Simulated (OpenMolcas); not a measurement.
**C3H2F4 (2,3,3,3-tetrafluoropropene), step by step**

We compute the energy (HF/ANO-RCC-MB), then the energy (CASSCF(2,2)/ANO-RCC-VDZP), then an energy scan (CASPT2(2,2)/ANO-RCC-VDZP), then the energy along one coordinate (SC-NEVPT2(2,2)/ANO-RCC-VDZP), then an energy scan (MC-PDFT[tPBE](2,2)/ANO-RCC-VDZP) of C3H2F4 (2,3,3,3-tetrafluoropropene). 

The calculation is run with OpenMolcas 26.06.

**1. The system as given**

The species is C3H2F4 (9 atoms), meant as a singlet with charge 0. As SMILES, `C=C(F)C(F)(F)F`. Geometry: relaxed at PBE0-D4/def2-TZVP.

Bond lengths: C1–C2 1.315 Å, C2–F3 1.331 Å, C2–C4 1.505 Å, C4–F5 1.335 Å, C4–F6 1.332 Å, C4–F7 1.335 Å, C1–H8 1.082 Å, C1–H9 1.079 Å. Some angles: C1–C2–F3 123.0°, C1–C2–C4 125.9°, F3–C2–C4 111.1°, C2–C4–F5 110.9°, C2–C4–F6 111.2°, C2–C4–F7 110.9°, F5–C4–F6 108.1°, F5–C4–F7 107.4°, F6–C4–F7 108.1°, C2–C1–H8 120.5°.

**2. A single-point energy at HF/ANO-RCC-MB (DKH2) (run 1)**

Contents of struct.xyz:

```xyz
9

C      0.141300    -0.942200     1.073600
C     -0.034700    -0.525700    -0.161700
F     -0.225800    -1.353100    -1.186000
C     -0.050500     0.909300    -0.615200
F     -1.218900     1.216800    -1.184200
F      0.143300     1.739700     0.407600
F      0.905600     1.134000    -1.519800
H      0.136100    -1.999400     1.302000
H      0.292200    -0.225700     1.866800
```

Contents of step1.input:

```
>>> EXPORT MOLCAS_PRINT=2

&gateway
  coord=struct.xyz
  basis=ANO-RCC-MB
  group=NoSym

&seward

&scf
  prorbitals=0

&localisation
  occupied
  freeze
  pipek-mezey

&localisation
  fileorb=$Project.LocOrb
  virtual
  pipek-mezey
```

Started as:

```
$ export MOLCAS_MEM=1860
$ pymolcas step1.input > step1.log
```

Standard output:

```text
--- Start Module: gateway ---
[...]
--- Stop Module: gateway /rc=_RC_ALL_IS_WELL_ ---
[...]
      Basis functions           37
[...]
       Convergence after  10 Iterations
[...]
::    Total SCF energy                               -512.5711689625
[...]
      Total spin, S                                     0.0000000000
[...]
      Total electronic charge=   56.000000
      Total            charge=   -0.000000
[...]
      Dipole Moment (debye):
      Origin of the operator (angstrom)=   -0.0563    0.3777   -0.5211
                   X=  3.5133E-01               Y= -1.3499E+00               Z=  2.5860E+00           Total=  2.9382E+00
      Quadrupole Moment (debye*angstrom):
[...]
--- Start Module: localisation ---
[...]
--- Stop Module: localisation /rc=_RC_ALL_IS_WELL_ ---
--- Start Module: localisation ---
[...]
--- Stop Module: localisation /rc=_RC_ALL_IS_WELL_ ---
[...]
```

Run time: 12 s. Hardware: 1 thread of AMD EPYC 7R43 (Zen 3), shared host; peak memory 0.39 GiB.

**3. The energy at CASSCF(2,2)/ANO-RCC-VDZP (DKH2, RICD fitting) (run 2)**

struct.xyz is that of step 2.

Contents of step2.inp:

```
&GATEWAY
 COORD = struct.xyz
 BASIS = ANO-RCC-MB
 GROUP = NoSym

&SEWARD

&RASSCF
 FILEORB = $CurrDir/step1.LocOrb
 ALTER = 2
 1 17 28
 1 29 34
 SPIN = 1
 NACTEL = 2 0 0
 INACTIVE = 27
 RAS2 = 2
 ORBLISTING = Nothing
>>> COPY $Project.RunFile RUNFIL1
>>> COPY $Project.RasOrb INPORB

&GATEWAY
 COORD = struct.xyz
 BASIS = ANO-RCC-VDZP
 GROUP = NoSym
 RICD

&SEWARD
>>> COPY $Project.RunFile RUNFIL2

&EXPBAS

&RASSCF
 FILEORB = $Project.ExpOrb
 SPIN = 1
 NACTEL = 2 0 0
 INACTIVE = 27
 RAS2 = 2
 ORBLISTING = Nothing
```

Started as:

```
$ export MOLCAS_MEM=1860
$ pymolcas step2.inp > step2.log
```

Standard output:

```text
--- Start Module: gateway ---
[...]
--- Stop Module: gateway /rc=_RC_ALL_IS_WELL_ ---
[...]
      Basis functions           37
[...]
      Number of active orbitals                  2
[...]
      Spin quantum number                      0.0
[...]
      Active orbitals                            2
[...]
      Number of CSFs                             3
[...]
      Number of root(s) required                 1
[...]
      Convergence after  9 iterations
[...]
      printout of CI-coefficients larger than  0.05 for root  1
      energy=    -512.589988
      conf/sym  11     Coeff  Weight
             1  20   0.99469 0.98941
             3  02  -0.10292 0.01059
      Natural orbitals and occupation numbers for root  1
      sym 1:   1.978815   0.021185
      ************************************************************************************************************************
      *                                                    Final results                                                     *
[...]
::    RASSCF root number  1 Total energy:   -512.58998846
[...]
      Basis functions          108
[...]
--- Start Module: expbas ---
[...]
--- Stop Module: expbas /rc=_RC_ALL_IS_WELL_ ---
--- Start Module: rasscf ---
[...]
      Convergence after 17 iterations
[...]
      Natural orbitals and occupation numbers for root  1
      sym 1:   1.979325   0.020675
      ************************************************************************************************************************
      *                                                    Final results                                                     *
[...]
::    RASSCF root number  1 Total energy:   -513.10723508
[...]
      Total electronic charge=   56.000000
      Total            charge=   -0.000000
[...]
      Dipole Moment (debye):
      Origin of the operator (angstrom)=   -0.0563    0.3777   -0.5211
                   X=  3.1839E-01               Y= -1.3891E+00               Z=  2.3816E+00           Total=  2.7754E+00
      Quadrupole Moment (debye*angstrom):
[...]
--- Stop Module: rasscf /rc=_RC_ALL_IS_WELL_ ---
[...]
```

Wall time 28 s (1 thread of AMD EPYC 7R43 (Zen 3), shared host); peak memory 0.39 GiB.

**4. An energy scan at CASPT2(2,2)/ANO-RCC-VDZP (DKH2, RICD fitting, ipea shift 0.25 Eh, pt2 variant SS) (run 3)**

Contents of step3.input:

```
>>> COPY $CurrDir/step2.RasOrb $Project.RasOrb
>>> ForEach K in (1, 2, 3, 4, 5, 6, 7, 8, 9)
&GATEWAY
COORD = $CurrDir/point$K.xyz
BASIS = ANO-RCC-VDZP
GROUP = NoSym
RICD
&SEWARD
&RASSCF
FILEORB = $Project.RasOrb
SPIN = 1
NACTEL = 2 0 0
INACTIVE = 27
RAS2 = 2
ORBLISTING = Nothing
&CASPT2
IMAGINARY = 0.2
FROZEN = 7
>>> EndDo
```

Started as:

```
$ export MOLCAS_MEM=1860
$ pymolcas step3.input > step3.log
```

Standard output, cut to the lines that bear on the results:

```text
[...]
      Basis functions          108
[...]
      Number of active orbitals                  2
[...]
      Spin quantum number                      0.0
[...]
      Active orbitals                            2
[...]
      Number of CSFs                             3
[...]
      Number of root(s) required                 1
[...]
      Convergence after 12 iterations
[...]
      Natural orbitals and occupation numbers for root  1
      sym 1:   1.988269   0.011731
      ************************************************************************************************************************
      *                                                    Final results                                                     *
[...]
::    RASSCF root number  1 Total energy:   -513.08553241
[...]
      E2 (Variational):          -1.1239569656
[...]
::    CASPT2 Root  1     Total energy:   -514.20948937
[...]
      Convergence after 11 iterations
[...]
      Natural orbitals and occupation numbers for root  1
      sym 1:   1.979284   0.020716
      ************************************************************************************************************************
      *                                                    Final results                                                     *
[...]
      Convergence after 13 iterations
[...]
      Natural orbitals and occupation numbers for root  1
      sym 1:   1.652888   0.347112
      ************************************************************************************************************************
      *                                                    Final results                                                     *
[...]
      Convergence after 15 iterations
[...]
      Natural orbitals and occupation numbers for root  1
      sym 1:   1.383086   0.616914
      ************************************************************************************************************************
      *                                                    Final results                                                     *
[...]
      Convergence after 12 iterations
[...]
::    RASSCF root number  1 Total energy:   -512.95325413
[...]
::    CASPT2 Root  1     Total energy:   -514.04238106
[...]
      Convergence after 31 iterations
[...]
::    RASSCF root number  1 Total energy:   -512.95195977
[...]
      E2 (Variational):          -1.0866404206
[...]
::    CASPT2 Root  1     Total energy:   -514.03860019
[...]
```

Wall time 3.5 min (1 thread of AMD EPYC 7R43 (Zen 3), shared host); peak memory 0.098 GiB.

The scan, from its lowest point:

```csv
F3–C2 (Å),energy (kJ/mol)
1.197,57.6
1.331,0.0
1.464,23.0
1.663,111.5
1.929,244.0
2.262,374.9
2.661,460.2
3.193,496.3
3.992,506.3
```

**5. An energy scan at SC-NEVPT2(2,2)/ANO-RCC-VDZP (DKH2, RICD fitting, pt2 variant SC-NEVPT2) (run 4)**

Contents of step4.input:

```
>>> COPY $CurrDir/step2.RasOrb $Project.RasOrb
>>> ForEach K in (1, 2, 3, 4, 5, 6, 7, 8, 9)
&GATEWAY
Coord=$CurrDir/point$K.xyz
Basis=ANO-RCC-VDZP
Group=NoSym
RICD
&SEWARD
&RASSCF
FileOrb=$Project.RasOrb
Spin=1
Nactel=2 0 0
Inactive=27
Ras2=2
OrbListing=Nothing
&CASPT2
SC-NEVPT2
Frozen=7
>>> EndDo
```

Started as:

```
$ export MOLCAS_MEM=1860
$ pymolcas step4.input > step4.log
```

Standard output, cut to the lines that bear on the results:

```text
[...]
      Basis functions          108
[...]
      Number of active orbitals                  2
[...]
      Spin quantum number                      0.0
[...]
      Active orbitals                            2
[...]
      Number of CSFs                             3
[...]
      Number of root(s) required                 1
[...]
      Convergence after 12 iterations
[...]
      Natural orbitals and occupation numbers for root  1
      sym 1:   1.988269   0.011731
      ************************************************************************************************************************
      *                                                    Final results                                                     *
[...]
::    RASSCF root number  1 Total energy:   -513.08553241
[...]
      E2 (Variational):          -1.1195654962
[...]
::    SC-NEVPT2 Root  1     Total energy:   -514.20500148
[...]
      Convergence after 11 iterations
[...]
      Natural orbitals and occupation numbers for root  1
      sym 1:   1.979284   0.020716
      ************************************************************************************************************************
      *                                                    Final results                                                     *
[...]
      Convergence after 13 iterations
[...]
      Natural orbitals and occupation numbers for root  1
      sym 1:   1.652888   0.347112
      ************************************************************************************************************************
      *                                                    Final results                                                     *
[...]
      Convergence after 15 iterations
[...]
      Natural orbitals and occupation numbers for root  1
      sym 1:   1.383086   0.616914
      ************************************************************************************************************************
      *                                                    Final results                                                     *
[...]
      Convergence after 12 iterations
[...]
::    RASSCF root number  1 Total energy:   -512.95325413
[...]
::    SC-NEVPT2 Root  1     Total energy:   -514.03557137
[...]
      Convergence after 31 iterations
[...]
::    RASSCF root number  1 Total energy:   -512.95195977
[...]
      E2 (Variational):          -1.0803387520
[...]
::    SC-NEVPT2 Root  1     Total energy:   -514.03229852
[...]
```

Wall time 3 min (1 thread of AMD EPYC 7R43 (Zen 3), shared host); peak memory 0.098 GiB.

The scan, from its lowest point:

```csv
F3–C2 (Å),energy (kJ/mol)
1.197,63.9
1.331,0.0
1.464,18.4
1.663,105.7
1.929,244.3
2.262,385.9
2.661,474.4
3.193,508.8
3.992,517.4
```

**6. An energy scan at MC-PDFT[tPBE](2,2)/ANO-RCC-VDZP (DKH2, RICD fitting) (run 5)**

Contents of step5.input:

```
* C3H2F4 MC-PDFT
>>> EXPORT MOLCAS_PRINT=2
>>> COPY $CurrDir/step2.RasOrb $Project.RasOrb
>>> ForEach K in (1, 2, 3, 4, 5, 6, 7, 8, 9)

&GATEWAY
  Coord=$CurrDir/point$K.xyz
  Basis=ANO-RCC-VDZP
  Group=NoSym
  RICD

&SEWARD

&RASSCF
  FileOrb=$Project.RasOrb
  Spin=1
  Nactel=2 0 0
  Inactive=27
  Ras2=2
  OrbListing=Nothing

&MCPDFT
  KSDFT=T:PBE
>>> EndDo
```

Started as:

```
$ export MOLCAS_MEM=1860
$ pymolcas step5.input > step5.log
```

Standard output, cut to the lines that bear on the results:

```text
--- Start Module: gateway ---
[...]
      Basis functions          108
[...]
      Number of active orbitals                  2
[...]
      Spin quantum number                      0.0
[...]
      Active orbitals                            2
[...]
      Number of CSFs                             3
[...]
      Number of root(s) required                 1
[...]
      Convergence after 12 iterations
[...]
      Natural orbitals and occupation numbers for root  1
      sym 1:   1.988269   0.011731
      ************************************************************************************************************************
      *                                                    Final results                                                     *
[...]
::    RASSCF root number  1 Total energy:   -513.08553241
[...]
::    MCPDFT root number  1 Total energy:   -514.89050760
[...]
      Convergence after 11 iterations
[...]
      Natural orbitals and occupation numbers for root  1
      sym 1:   1.979284   0.020716
      ************************************************************************************************************************
      *                                                    Final results                                                     *
[...]
      Convergence after 13 iterations
[...]
      Natural orbitals and occupation numbers for root  1
      sym 1:   1.652888   0.347112
      ************************************************************************************************************************
      *                                                    Final results                                                     *
[...]
      Convergence after 15 iterations
[...]
      Natural orbitals and occupation numbers for root  1
      sym 1:   1.383086   0.616914
      ************************************************************************************************************************
      *                                                    Final results                                                     *
[...]
      Convergence after 12 iterations
[...]
::    RASSCF root number  1 Total energy:   -512.95325413
[...]
::    MCPDFT root number  1 Total energy:   -514.70419361
[...]
      Convergence after 31 iterations
[...]
::    RASSCF root number  1 Total energy:   -512.95195977
[...]
      Total electronic charge=   56.000000
      Total            charge=   -0.000000
[...]
::    MCPDFT root number  1 Total energy:   -514.70105969
[...]
```

It took 2.8 min on 1 thread of AMD EPYC 7R43 (Zen 3), shared host; peak memory 0.083 GiB.

The scan, from its lowest point:

```csv
F3–C2 (Å),energy (kJ/mol)
1.197,56.1
1.331,0.0
1.464,23.5
1.663,112.8
1.929,251.2
2.262,400.9
2.661,504.5
3.193,545.2
3.992,553.5
```

**7. Results**

```
                                                         quantity          value
                               run 1, HF/ANO-RCC-MB: total energy  -512.57117 Eh
                              run 1, HF/ANO-RCC-MB: dipole moment         2.94 D
                                run 1, HF/ANO-RCC-MB: HOMO energy      -13.44 eV
                                run 1, HF/ANO-RCC-MB: LUMO energy        2.56 eV
                              run 1, HF/ANO-RCC-MB: HOMO–LUMO gap       16.00 eV
                    run 2, CASSCF(2,2)/ANO-RCC-VDZP: total energy  -513.10724 Eh
  run 2, CASSCF(2,2)/ANO-RCC-VDZP: dipole moment (CASSCF density)         2.78 D
       run 3, CASPT2(2,2)/ANO-RCC-VDZP: lowest energy of the scan  -514.23143 Eh
    run 4, SC-NEVPT2(2,2)/ANO-RCC-VDZP: lowest energy of the scan  -514.22935 Eh
run 5, MC-PDFT[tPBE](2,2)/ANO-RCC-VDZP: lowest energy of the scan  -514.91186 Eh
```

What this shows: Mulliken charges (run 2, CASSCF(2,2)/ANO-RCC-VDZP) run from -0.30 on F6 to +0.84 on C4; they depend strongly on the basis.
